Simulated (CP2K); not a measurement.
# C2H7InO2 (SMILES C[O][In]([CH3])[OH]), step by step

We compute energy and gradient (PM6), then energy and forces, then energy and gradient, then energy and gradient, then energy and forces, then energy and forces of C2H7InO2. 

Program for the calculation: CP2K 2026.2.

4 further runs of the same task are left out: 3 that didn't finish, 1 set aside as unsound or not needed.

## Step 1: The system as given

C2H7InO2 has 12 atoms, charge 0, and is taken as a singlet. SMILES: `C[O][In]([CH3])[OH]`. One bond was lengthened or shortened from a relaxed shape.

Bond lengths: C1–O2 1.401 Å, O2–In3 2.016 Å, In3–C4 2.227 Å, In3–O5 1.950 Å, C1–H6 1.095 Å, C1–H7 0.986 Å, C1–H8 1.096 Å, C4–H9 1.085 Å, C4–H10 1.083 Å, C4–H11 1.085 Å, O5–H12 0.958 Å. Some angles: C1–O2–In3 127.9°, O2–In3–C4 129.2°, O2–In3–O5 104.5°, C4–In3–O5 126.3°, O2–C1–H6 107.1°, O2–C1–H7 112.0°, O2–C1–H8 112.5°, In3–C4–H9 108.9°, In3–C4–H10 106.4°, In3–C4–H11 108.3°.

## Step 2: Energy and forces at PM6 (run 1)

qs.inp

```
&GLOBAL
  PROJECT_NAME qs
  RUN_TYPE ENERGY_FORCE
  PRINT_LEVEL MEDIUM
&END

&FORCE_EVAL
  METHOD QS
  &DFT
    &QS
      METHOD PM6
      EPS_DEFAULT 1.0E-10
      &SE
        &COULOMB
          CUTOFF [angstrom] 50
          RC_RANGE [angstrom] 0
        &END
        &EXCHANGE
          CUTOFF [angstrom] 50
          RC_RANGE [angstrom] 0
        &END
      &END
    &END
    &POISSON
      PERIODIC NONE
      POISSON_SOLVER ANALYTIC
    &END
    &SCF
      SCF_GUESS ATOMIC
      EPS_SCF 1.0E-07
      MAX_SCF 100
      ADDED_MOS 2
      &DIAGONALIZATION
        ALGORITHM STANDARD
      &END
      &MIXING
        METHOD DIRECT_P_MIXING
        ALPHA 0.4
      &END
    &END
    &PRINT
      &MOMENTS
        PERIODIC F
        REFERENCE COM
        MAX_MOMENT 1
      &END
      &MO ON
        ENERGIES T
        OCCUPATION_NUMBERS T
        NDIGITS 6
        &EACH
          QS_SCF 0
        &END
        ADD_LAST NUMERIC
      &END
      &HIRSHFELD OFF
      &END
    &END
  &END
  &SUBSYS
    &CELL
      ABC 20.3 20.4 21.5
      PERIODIC NONE
    &END
    &COORD
      C      8.797915     9.761115    12.475240
      O      9.881494    10.569485    12.107530
      In    11.039885    10.417275    10.464920
      C     10.987234     8.893295     8.841560
      O     12.277884    11.918575    10.598590
      H      8.507074    10.052885    13.489800
      H      8.022116     9.891871    11.880905
      H      9.054654     8.695855    12.486440
      H      9.953514     8.701175     8.573440
      H     11.540034     9.311795     8.010200
      H     11.464675     7.989815     9.207130
      H     12.096864    12.410185    11.401130
    &END
  &END
  &PRINT
    &FORCES ON
    &END
  &END
&END
```

Run with:

```bash
$ OMP_NUM_THREADS=1 cp2k.psmp -i qs.inp > qs.out 2>&1
```

What it wrote:

```text
CP2K| version string:                                       CP2K version 2026.2
[...]
 GLOBAL| Method name                                                        CP2K
[...]
 GLOBAL| Run type                                                   ENERGY_FORCE
[...]
                             - Atoms:                                         12
[...]
                             - Spherical basis functions:                     27
[...]
 Number of electrons:                                                         30
[...]
     1 P_Mix/Diag. 0.40E+00    0.0     0.79732325       -28.5594651050 -2.86E+01
[...]
    19 DIIS/Diag.  0.29E-07    0.0     0.00000005       -35.9037720000 -1.78E-13
  *** SCF run converged in    19 steps ***
  Core-core repulsion energy [eV]:                           1912.22402495904339
  Core Hamiltonian energy [eV]:                             -1631.27776808868703
  Two-electron integral energy [eV]:                        -2515.87515732084967
  Electronic energy [eV]:                                   -2889.21534674911163
  Total energy [eV]:                                         -976.99132179006870
  Atomic reference energy [eV]:                               974.30979683932719
  Heat of formation [kcal/mol]:                               -61.83743928837184
[...]
 ENERGY| Total FORCE_EVAL ( QS ) energy [hartree]            -35.903771999992287
 FORCES| Atomic forces [hartree/bohr]
 FORCES|   Atom     x               y               z               |f|
 FORCES|      1  3.51713215E-02 -1.79642411E-02  2.27033502E-02   4.55541209E-02
 FORCES|      2 -6.95568542E-03  1.09101081E-02  2.72736432E-02   3.01871435E-02
 FORCES|      3 -3.39481004E-02 -7.90799309E-02 -4.61962922E-02   9.76739802E-02
 FORCES|      4 -4.51742093E-05  1.47823960E-02  1.71817623E-02   2.26657060E-02
 FORCES|      5  3.44889406E-02  4.73770034E-02  1.02099764E-02   5.94837044E-02
 FORCES|      6  5.23720431E-03  4.93040457E-03  5.71141618E-03   9.18463244E-03
 FORCES|      7 -4.71852094E-02  1.03025270E-02 -3.93046911E-02   6.22691319E-02
 FORCES|      8  5.80326680E-03 -2.32949651E-03  8.33431935E-04   6.30865028E-03
 FORCES|      9  2.42747188E-03  2.04115154E-03  2.03760797E-03   3.76971691E-03
 FORCES|     10 -3.83731748E-04  3.03380079E-04  7.47658528E-04   8.93466733E-04
 FORCES|     11 -9.19424333E-04  3.24059766E-03  7.76361882E-04   3.45681241E-03
 FORCES|     12  6.30912034E-03  5.48610018E-03 -1.97422535E-03   8.59068451E-03
 FORCES| Sum     5.55111512E-16  2.49800181E-16  2.18575158E-16
[...]
```

It took 0.4 s on 1 thread of Arm Neoverse N1, shared host; peak memory 0.14 GiB.

## Step 3: Energy and gradient at PM6 (run 2)

job.inp

```
&global
   project_name job
   run_type ENERGY_FORCE
   print_level MEDIUM
&end global

&force_eval
   method QUICKSTEP
   &dft
      charge 0
      multiplicity 1
      # Quickstep
      &qs
         method PM6
         eps_default 1.0E-10
         &se
            &coulomb
               cutoff [angstrom] 50
               rc_range [angstrom] 0
            &end coulomb
            &exchange
               cutoff [angstrom] 50
               rc_range [angstrom] 0
            &end exchange
         &end se
      &end qs
      # no periodic images
      &poisson
         periodic NONE
         poisson_solver ANALYTIC
      &end poisson
      # self-consistent field
      &scf
         scf_guess ATOMIC
         eps_scf 1.0E-07
         max_scf 100
         added_mos 2
         &diagonalization
            algorithm STANDARD
         &end diagonalization
         &mixing
            method DIRECT_P_MIXING
            alpha 0.4
         &end mixing
      &end scf
      &print
         &moments
            periodic F
            reference COM
            max_moment 1
         &end moments
         &mo ON
            energies T
            occupation_numbers T
            ndigits 6
            &each
               qs_scf 0
            &end each
            add_last NUMERIC
         &end mo
         &hirshfeld OFF
         &end hirshfeld
      &end print
   &end dft
   &subsys
      # box in angstrom
      &cell
         abc [angstrom] 20.3 20.4 21.5
         periodic NONE
      &end cell
      &coord
         C      8.819434     9.761115    12.475240
         O      9.903014    10.569485    12.107530
         In    11.061404    10.417275    10.464920
         C     11.008754     8.893295     8.841560
         O     12.299404    11.918575    10.598590
         H      8.528594    10.052885    13.489800
         H      8.000596     9.899125    11.847933
         H      9.076174     8.695855    12.486440
         H      9.975034     8.701175     8.573440
         H     11.561554     9.311795     8.010200
         H     11.486194     7.989815     9.207130
         H     12.118384    12.410185    11.401130
      &end coord
   &end subsys
   # extra output
   &print
      &forces ON
      &end forces
   &end print
&end force_eval
```

Run with:

```bash
$ OMP_NUM_THREADS=1 cp2k.psmp -i job.inp -o job.out
```

What it wrote:

```text
CP2K| version string:                                       CP2K version 2026.2
[...]
 GLOBAL| Method name                                                        CP2K
[...]
 GLOBAL| Run type                                                   ENERGY_FORCE
[...]
                             - Atoms:                                         12
[...]
                             - Spherical basis functions:                     27
[...]
 Number of electrons:                                                         30
[...]
     1 P_Mix/Diag. 0.40E+00    0.0     0.79732306       -28.5919438571 -2.86E+01
[...]
    19 DIIS/Diag.  0.30E-07    0.0     0.00000005       -35.9085003249 -1.92E-13
  *** SCF run converged in    19 steps ***
  Core-core repulsion energy [eV]:                           1909.21951728520162
  Core Hamiltonian energy [eV]:                             -1630.74929684247240
  Two-electron integral energy [eV]:                        -2511.18041299253628
  Electronic energy [eV]:                                   -2886.33950333874054
  Total energy [eV]:                                         -977.11998605353904
  Atomic reference energy [eV]:                               974.30979683932719
  Heat of formation [kcal/mol]:                               -64.80450792546654
[...]
 ENERGY| Total FORCE_EVAL ( QS ) energy [hartree]            -35.908500324878148
 FORCES| Atomic forces [hartree/bohr]
 FORCES|   Atom     x               y               z               |f|
 FORCES|      1  1.45783714E-02 -1.41033342E-02  6.55587345E-03   2.13169516E-02
 FORCES|      2 -1.00519877E-02  9.71380800E-03  2.69852960E-02   3.03908987E-02
 FORCES|      3 -3.39905861E-02 -7.91016928E-02 -4.61621656E-02   9.76902415E-02
 FORCES|      4 -4.96978258E-05  1.47994331E-02  1.71698024E-02   2.26677701E-02
 FORCES|      5  3.45046491E-02  4.73879763E-02  1.02027153E-02   5.95003067E-02
 FORCES|      6  4.53896832E-03  4.93893775E-03  3.82759907E-03   7.72307284E-03
 FORCES|      7 -2.15431922E-02  6.35742154E-03 -2.00509541E-02   3.01092460E-02
 FORCES|      8  4.57305653E-03 -1.04932776E-03 -1.13104883E-04   4.69326405E-03
 FORCES|      9  2.43547581E-03  2.03884514E-03  2.03919621E-03   3.77448713E-03
 FORCES|     10 -3.83871567E-04  2.97913224E-04  7.47273585E-04   8.91362710E-04
 FORCES|     11 -9.20179138E-04  3.24231089E-03  7.78056436E-04   3.45900005E-03
 FORCES|     12  6.30899339E-03  5.47770886E-03 -1.97958785E-03   8.58646959E-03
 FORCES| Sum     6.93889390E-16  9.02056208E-16  6.93889390E-17
[...]
```

Run time: 0.42 s. Hardware: 1 thread of Arm Neoverse N1, shared host; peak memory 0.14 GiB.

## Step 4: Energy and forces at PM6 (run 3)

mol.inp

```
&global
  project mol
  run_type ENERGY_FORCE
  print_level MEDIUM
&end
&force_eval
  method Quickstep
  &dft
    &qs
      method PM6
      eps_default 1.0E-10
      &se
        &coulomb
          cutoff [angstrom] 50
          rc_range [angstrom] 0
        &end
        &exchange
          cutoff [angstrom] 50
          rc_range [angstrom] 0
        &end
      &end
    &end
    &poisson
      periodic NONE
      poisson_solver ANALYTIC
    &end
    ! SCF settings
    &scf
      scf_guess ATOMIC
      eps_scf 1.0E-07
      max_scf 100
      added_mos 2
      &diagonalization
        algorithm STANDARD
      &end
      &mixing
        method DIRECT_P_MIXING
        alpha 0.4
      &end
    &end
    ! extra output
    &print
      &moments
        periodic F
        reference COM
        max_moment 1
      &end
      &mo ON
        energies T
        occupation_numbers T
        ndigits 6
        &each
          qs_scf 0
        &end
        add_last NUMERIC
      &end
      &hirshfeld OFF
      &end
    &end
  &end
  ! structure
  &subsys
    &cell
      abc 20.3 20.4 21.5
      periodic NONE
    &end
    &coord
      C      8.840992     9.761115    12.475240
      O      9.924572    10.569485    12.107530
      In    11.082962    10.417275    10.464920
      C     11.030312     8.893295     8.841560
      O     12.320962    11.918575    10.598590
      H      8.550152    10.052885    13.489800
      H      7.979038     9.906393    11.814901
      H      9.097733     8.695855    12.486440
      H      9.996592     8.701175     8.573440
      H     11.583112     9.311795     8.010200
      H     11.507752     7.989815     9.207130
      H     12.139942    12.410185    11.401130
    &end
  &end
  &print
    &forces ON
    &end
  &end
&end
```

Run with:

```bash
$ OMP_NUM_THREADS=1 cp2k.psmp -i mol.inp -o mol.out
```

What it wrote:

```text
CP2K| version string:                                       CP2K version 2026.2
[...]
 GLOBAL| Method name                                                        CP2K
[...]
 GLOBAL| Run type                                                   ENERGY_FORCE
[...]
                             - Atoms:                                         12
[...]
                             - Spherical basis functions:                     27
[...]
 Number of electrons:                                                         30
[...]
     1 P_Mix/Diag. 0.40E+00    0.0     0.79732274       -28.6212787838 -2.86E+01
[...]
    19 DIIS/Diag.  0.30E-07    0.0     0.00000005       -35.9100705807 -1.49E-13
  *** SCF run converged in    19 steps ***
  Core-core repulsion energy [eV]:                           1906.33124323953098
  Core Hamiltonian energy [eV]:                             -1630.19626468818456
  Two-electron integral energy [eV]:                        -2506.59538687549775
  Electronic energy [eV]:                                   -2883.49395812593366
  Total energy [eV]:                                         -977.16271488640245
  Atomic reference energy [eV]:                               974.30979683932719
  Heat of formation [kcal/mol]:                               -65.78985829758437
[...]
 ENERGY| Total FORCE_EVAL ( QS ) energy [hartree]            -35.910070580661156
 FORCES| Atomic forces [hartree/bohr]
 FORCES|   Atom     x               y               z               |f|
 FORCES|      1 -3.57254118E-03 -1.05707159E-02 -7.81694341E-03   1.36237913E-02
 FORCES|      2 -1.29165251E-02  8.60688648E-03  2.67171132E-02   3.08985316E-02
 FORCES|      3 -3.40266338E-02 -7.91217433E-02 -4.61352130E-02   9.77062943E-02
 FORCES|      4 -5.29617968E-05  1.48157786E-02  1.71580233E-02   2.26695361E-02
 FORCES|      5  3.45197646E-02  4.73986286E-02  1.01966323E-02   5.95165141E-02
 FORCES|      6  3.84925367E-03  4.98106062E-03  2.14188171E-03   6.64946433E-03
 FORCES|      7  1.31736763E-03  2.78899652E-03 -2.82889520E-03   4.18528459E-03
 FORCES|      8  3.43591588E-03  5.75286147E-05 -1.01528572E-03   3.58324330E-03
 FORCES|      9  2.44267100E-03  2.03655897E-03  2.04115225E-03   3.77895707E-03
 FORCES|     10 -3.84038166E-04  2.92780928E-04  7.46897443E-04   8.89416536E-04
 FORCES|     11 -9.21277491E-04  3.24394902E-03  7.79754365E-04   3.46120995E-03
 FORCES|     12  6.30900477E-03  5.47029081E-03 -1.98511722E-03   8.58302471E-03
 FORCES| Sum    -4.71844785E-16  4.51028104E-16  3.67761377E-16
[...]
```

It took 0.4 s on 1 thread of Arm Neoverse N1, shared host; peak memory 0.14 GiB.

## Step 5: Energy and forces at PM6 (run 4)

calc.inp

```
&GLOBAL
  PROJECT calc
  RUN_TYPE ENERGY_FORCE
  PRINT_LEVEL MEDIUM
&END GLOBAL

&FORCE_EVAL
  METHOD Quickstep
  &DFT
    # Quickstep
    &QS
      METHOD PM6
      EPS_DEFAULT 1.0E-10
      &SE
        &COULOMB
          CUTOFF [angstrom] 50
          RC_RANGE [angstrom] 0
        &END COULOMB
        &EXCHANGE
          CUTOFF [angstrom] 50
          RC_RANGE [angstrom] 0
        &END EXCHANGE
      &END SE
    &END QS
    &POISSON
      PERIODIC NONE
      POISSON_SOLVER ANALYTIC
    &END POISSON
    # self-consistent field
    &SCF
      SCF_GUESS ATOMIC
      EPS_SCF 1.0E-07
      MAX_SCF 100
      ADDED_MOS 2
      &DIAGONALIZATION
        ALGORITHM STANDARD
      &END DIAGONALIZATION
      &MIXING
        METHOD DIRECT_P_MIXING
        ALPHA 0.4
      &END MIXING
    &END SCF
    # extra output
    &PRINT
      &MOMENTS
        PERIODIC F
        REFERENCE COM
        MAX_MOMENT 1
      &END MOMENTS
      &MO ON
        ENERGIES T
        OCCUPATION_NUMBERS T
        NDIGITS 6
        &EACH
          QS_SCF 0
        &END EACH
        ADD_LAST NUMERIC
      &END MO
      &HIRSHFELD OFF
      &END HIRSHFELD
    &END PRINT
  &END DFT
  &SUBSYS
    # box in angstrom
    &CELL
      ABC 20.4 20.4 21.5
      PERIODIC NONE
    &END CELL
    &COORD
      C      8.912552     9.761115    12.475240
      O      9.996131    10.569485    12.107530
      In    11.154522    10.417275    10.464920
      C     11.101872     8.893295     8.841560
      O     12.392522    11.918575    10.598590
      H      8.621712    10.052885    13.489800
      H      8.007478     9.913660    11.781869
      H      9.169292     8.695855    12.486440
      H     10.068151     8.701175     8.573440
      H     11.654672     9.311795     8.010200
      H     11.579312     7.989815     9.207130
      H     12.211501    12.410185    11.401130
    &END COORD
  &END SUBSYS
  # extra output
  &PRINT
    &FORCES ON
    &END FORCES
  &END PRINT
&END FORCE_EVAL
```

Run with:

```bash
$ OMP_NUM_THREADS=1 cp2k.psmp calc.inp > calc.out
```

What it wrote:

```text
CP2K| version string:                                       CP2K version 2026.2
[...]
 GLOBAL| Method name                                                        CP2K
[...]
 GLOBAL| Run type                                                   ENERGY_FORCE
[...]
                             - Atoms:                                         12
[...]
                             - Spherical basis functions:                     27
[...]
 Number of electrons:                                                         30
[...]
     1 P_Mix/Diag. 0.40E+00    0.0     0.79732254       -28.6475378324 -2.86E+01
[...]
    19 DIIS/Diag.  0.31E-07    0.0     0.00000005       -35.9088382255 -1.78E-13
  *** SCF run converged in    19 steps ***
  Core-core repulsion energy [eV]:                           1903.56393403420839
  Core Hamiltonian energy [eV]:                             -1629.62618848060947
  Two-electron integral energy [eV]:                        -2502.13385270393701
  Electronic energy [eV]:                                   -2880.69311483257798
  Total energy [eV]:                                         -977.12918079836948
  Atomic reference energy [eV]:                               974.30979683932719
  Heat of formation [kcal/mol]:                               -65.01654379523187
[...]
 ENERGY| Total FORCE_EVAL ( QS ) energy [hartree]            -35.908838225547939
 FORCES| Atomic forces [hartree/bohr]
 FORCES|   Atom     x               y               z               |f|
 FORCES|      1 -1.91792966E-02 -7.38690513E-03 -2.03339217E-02   2.89115921E-02
 FORCES|      2 -1.55757861E-02  7.57074403E-03  2.64806875E-02   3.16409243E-02
 FORCES|      3 -3.40547835E-02 -7.91400266E-02 -4.61180811E-02   9.77228197E-02
 FORCES|      4 -5.53663385E-05  1.48313230E-02  1.71465464E-02   2.26710225E-02
 FORCES|      5  3.45336556E-02  4.74083213E-02  1.01920628E-02   5.95315080E-02
 FORCES|      6  3.17001929E-03  5.05176842E-03  6.29779855E-04   5.99716676E-03
 FORCES|      7  2.13271980E-02 -3.81310422E-04  1.22989355E-02   2.46223189E-02
 FORCES|      8  2.38264009E-03  1.01424454E-03 -1.87674322E-03   3.19809802E-03
 FORCES|      9  2.44929805E-03  2.03440510E-03  2.04351710E-03   3.78336189E-03
 FORCES|     10 -3.84253229E-04  2.88044603E-04  7.46535673E-04   8.87657450E-04
 FORCES|     11 -9.22597994E-04  3.24530896E-03  7.81479004E-04   3.46322491E-03
 FORCES|     12  6.30927274E-03  5.46408225E-03 -1.99079786E-03   8.58058235E-03
 FORCES| Sum    -7.49400542E-16  5.82867088E-16  6.59194921E-17
[...]
```

Run time: 0.4 s. Hardware: 1 thread of Arm Neoverse N1, shared host; peak memory 0.14 GiB.

(Part 1 of 2 ends here.)
